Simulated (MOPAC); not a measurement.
**C2H8NY (SMILES [CH3][Y]([CH3])[NH2]): PM7**

What is the vertical ionisation energy of C2H8NY at PM7? 

Program for the calculation: MOPAC 23.2.5.

2 further runs of the same task are left out: 2 set aside as unsound or not needed.

### 1 The structure to begin with

C2H8NY has 12 atoms, charge 0, and is taken as a singlet. SMILES: `[CH3][Y]([CH3])[NH2]`. Geometry: optimised at PM7. This is one conformer, not always the lowest.

Bond lengths: C1–Y2 2.584 Å, Y2–C3 2.585 Å, Y2–N4 2.253 Å, C1–H5 1.063 Å, C1–H6 1.064 Å, C1–H7 1.064 Å, C3–H8 1.063 Å, C3–H9 1.064 Å, C3–H10 1.063 Å, N4–H11 0.984 Å, N4–H12 0.984 Å. Some angles: C1–Y2–C3 124.0°, C1–Y2–N4 118.0°, C3–Y2–N4 118.0°, Y2–C1–H5 106.3°, Y2–C1–H6 105.4°, Y2–C1–H7 105.3°, Y2–C3–H8 106.1°, Y2–C3–H9 105.3°, Y2–C3–H10 105.6°, Y2–N4–H11 123.5°.

### 2 Vibrational wavenumbers at PM7

Contents of run.mop:

```
PM7 FORCE THERMO(200,600,200) AUX(PRECISION=6) THREADS=1
C2H8NY

C      1.650558 +1     1.582031 +1    -0.968304 +1
Y      0.145645 +1    -0.195550 +1     0.151849 +1
C     -2.214298 +1     0.290080 +1     1.087021 +1
N      0.918583 +1    -2.308143 +1     0.278505 +1
H      1.046678 +1     2.447943 +1    -1.093902 +1
H      1.959236 +1     1.150627 +1    -1.890188 +1
H      2.458318 +1     1.731562 +1    -0.292426 +1
H     -2.182347 +1     1.282086 +1     1.468309 +1
H     -2.373282 +1    -0.442611 +1     1.841844 +1
H     -2.875957 +1     0.184073 +1     0.261383 +1
H      1.730490 +1    -2.617698 +1    -0.182932 +1
H      0.361361 +1    -3.075328 +1     0.540909 +1
```

The run is started by

```
$ mopac run.mop
```

run.out:

```text
MOPAC v23.2.5
PM7 CALCULATION RESULTS
[...]
           Empirical Formula: C2 H8 N Y  =    12 atoms
      MOLECULAR POINT GROUP   :   C1
[...]
 DIPOLE           X         Y         Z       TOTAL
 POINT-CHG.     0.101    -0.190     0.259     0.337
 HYBRID         0.288    -0.553     0.286     0.686
 SUM            0.389    -0.743     0.545     1.000
          GRADIENT NORM =   0.06663
[...]
         ENERGY IS NOT MEANINGFULL. ZERO POINT ENERGY PRINTED
[...]
 FREQUENCY           -21.78         C  3 -- H 10         +32.7% (-99.9%)      0.0%
[...]
 FREQUENCY             9.90         C  1 -- H  7         +32.7% (999.0%)      0.0%
[...]
 FREQUENCY          2810.35         C  3 -- H 10         +17.5% ( 40.1%)     98.3%
[...]
 FREQUENCY          2812.98         C  1 -- H  5         +17.9% ( 40.4%)     98.3%
[...]
 FREQUENCY          2849.82         N  4 -- H 11         +49.8% ( 72.3%)     97.5%
[...]
 FREQUENCY          2907.46         N  4 -- H 12         +50.0% ( 69.2%)     98.7%
[...]
   TEMP. (K)   PARTITION FUNCTION   H.O.F.    ENTHALPY  HEAT CAPACITY ENTROPY
                                   KCAL/MOL   CAL/MOLE    CAL/K/MOL  CAL/K/MOL
 298.00  VIB.     0.1160D+05                  3913.9197    21.9855    31.7310
         ROT.     0.2032D+06                   888.2803     2.9808    27.2687
         INT.     0.2357D+10                  4802.2000    24.9663    58.9996
         TRA.     0.1516D+28                  1480.4672     4.9680    40.6103
         TOT.                      -26.682    6282.6672    29.9344    99.6099
 200.00  VIB.     0.1143D+04                  2025.9067    16.4413    24.1219
         ROT.     0.1117D+06                   596.1613     2.9808    26.0800
[...]
           FORCE CONSTANT IN CARTESIAN COORDINATES (Millidynes/A)
    ATOM   CHEMICAL       X               Y               Z
   NUMBER   SYMBOL  FORCE CONSTANT  FORCE CONSTANT  FORCE CONSTANT
      1       C        4.997916        6.184802        6.092818
      2       Y        5.153190        4.752760        0.434836
      3       C        5.772418        5.398579        6.105199
      4       N        6.260412        6.388529        0.366735
      5       H        0.691807        3.871925        0.675357
      6       H        0.657131        1.947154        2.620883
      7       H        0.650746        1.033871        3.535688
      8       H        1.445545        2.133220        1.654822
      9       H        3.291087        0.709067        1.230403
     10       H        0.556992        0.706175        3.956264
[...]
 * JOB ENDED NORMALLY *
[...]
```

Run time: 0.32 s. Hardware: 1 thread of Arm Neoverse N1, shared host.

### 3 The doublet cation: the energy at PM7

Contents of input.mop:

```
PM7 1SCF CHARGE=1 DOUBLET DISP UHF AUX(PRECISION=6) T=10M THREADS=1
C2H8NY, PM7

C      1.650558 +1     1.582031 +1    -0.968304 +1
Y      0.145645 +1    -0.195550 +1     0.151849 +1
C     -2.214298 +1     0.290080 +1     1.087021 +1
N      0.918583 +1    -2.308143 +1     0.278505 +1
H      1.046678 +1     2.447943 +1    -1.093902 +1
H      1.959236 +1     1.150627 +1    -1.890188 +1
H      2.458318 +1     1.731562 +1    -0.292426 +1
H     -2.182347 +1     1.282086 +1     1.468309 +1
H     -2.373282 +1    -0.442611 +1     1.841844 +1
H     -2.875957 +1     0.184073 +1     0.261383 +1
H      1.730490 +1    -2.617698 +1    -0.182932 +1
H      0.361361 +1    -3.075328 +1     0.540909 +1
```

The run is started by

```
$ mopac input.mop
```

input.out:

```text
MOPAC v23.2.5
PM7 CALCULATION RESULTS
[...]
           Empirical Formula: C2 H8 N Y  =    12 atoms
      MOLECULAR POINT GROUP   :   C1
[...]
     SCF FIELD WAS ACHIEVED
[...]
                              SUM =        185.37034 KCAL/MOL = FINAL HEAT OF FORMATION
          TOTAL ENERGY            =       -568.32630 EV
          ELECTRONIC ENERGY       =      -1746.89982 EV
          CORE-CORE REPULSION     =       1178.57352 EV
          COSMO AREA              =        166.55 SQUARE ANGSTROMS
          COSMO VOLUME            =        190.70 CUBIC ANGSTROMS
          IONIZATION POTENTIAL    =         12.777426 EV
          ALPHA SOMO LUMO (EV)    =        -12.780 -4.242
          BETA  SOMO LUMO (EV)    =        -12.777 -8.903
          NO. OF ALPHA ELECTRONS  =         12
          NO. OF BETA  ELECTRONS  =         11
          MOLECULAR WEIGHT        =        134.9978         POINT GROUP:  C1
[...]
                             CARTESIAN COORDINATES
   1    C        1.650558000     1.582031000    -0.968304000
   2    Y        0.145645000    -0.195550000     0.151849000
   3    C       -2.214298000     0.290080000     1.087021000
   4    N        0.918583000    -2.308143000     0.278505000
   5    H        1.046678000     2.447943000    -1.093902000
   6    H        1.959236000     1.150627000    -1.890188000
   7    H        2.458318000     1.731562000    -0.292426000
   8    H       -2.182347000     1.282086000     1.468309000
   9    H       -2.373282000    -0.442611000     1.841844000
  10    H       -2.875957000     0.184073000     0.261383000
  11    H        1.730490000    -2.617698000    -0.182932000
  12    H        0.361361000    -3.075328000     0.540909000
[...]
              NET ATOMIC CHARGES AND DIPOLE CONTRIBUTIONS
  ATOM NO.   TYPE          CHARGE      No. of ELECS.   s-Pop       p-Pop       d-Pop
    1          C          -0.630438        4.6304     1.09756     3.53288
    2          Y           1.748481        1.2515     0.59770     0.65301     0.00081
    3          C          -0.630488        4.6305     1.09760     3.53289
    4          N          -1.138275        6.1383     1.61585     4.52242
    5          H           0.170967        0.8290     0.82903
    6          H           0.178767        0.8212     0.82123
    7          H           0.177555        0.8224     0.82244
    8          H           0.171450        0.8286     0.82855
    9          H           0.181772        0.8182     0.81823
   10          H           0.174149        0.8259     0.82585
   11          H           0.298077        0.7019     0.70192
   12          H           0.297984        0.7020     0.70202
 DIPOLE           X         Y         Z       TOTAL
 POINT-CHG.    -1.415     3.402    -0.523     3.722
 HYBRID         0.187    -0.817    -0.168     0.854
 SUM           -1.228     2.586    -0.691     2.944
[...]
                    (S**2)  =    0.795043
[...]
 * JOB ENDED NORMALLY *
[...]
```

It took 0.04 s on 1 thread of Arm Neoverse N1, shared host.

### 4 Results

Level: PM7.

```
                                          quantity                 value
                     run 2, PM7: heat of formation        -26.7 kcal/mol
            run 2, PM7: lowest harmonic wavenumber  22i cm⁻¹ (imaginary)
           run 2, PM7: highest harmonic wavenumber             2907 cm⁻¹
                      doublet cation: total energy          -20.88561 Eh
        doublet cation: HOMO energy (over α and β)             -12.78 eV
        doublet cation: LUMO energy (over α and β)              -8.90 eV
                 doublet cation: dispersion energy          -2.74 kJ/mol
                 doublet cation: heat of formation        185.4 kcal/mol
                              doublet cation: ⟨S²⟩                 0.795
vertical ionisation energy (to the doublet cation)              9.195 eV
```

In words: Removing an electron at fixed nuclei costs 9.20 eV (887 kJ/mol). 1 mode is imaginary (lowest 22i cm⁻¹); so small a value may be numerical noise or a very soft motion.
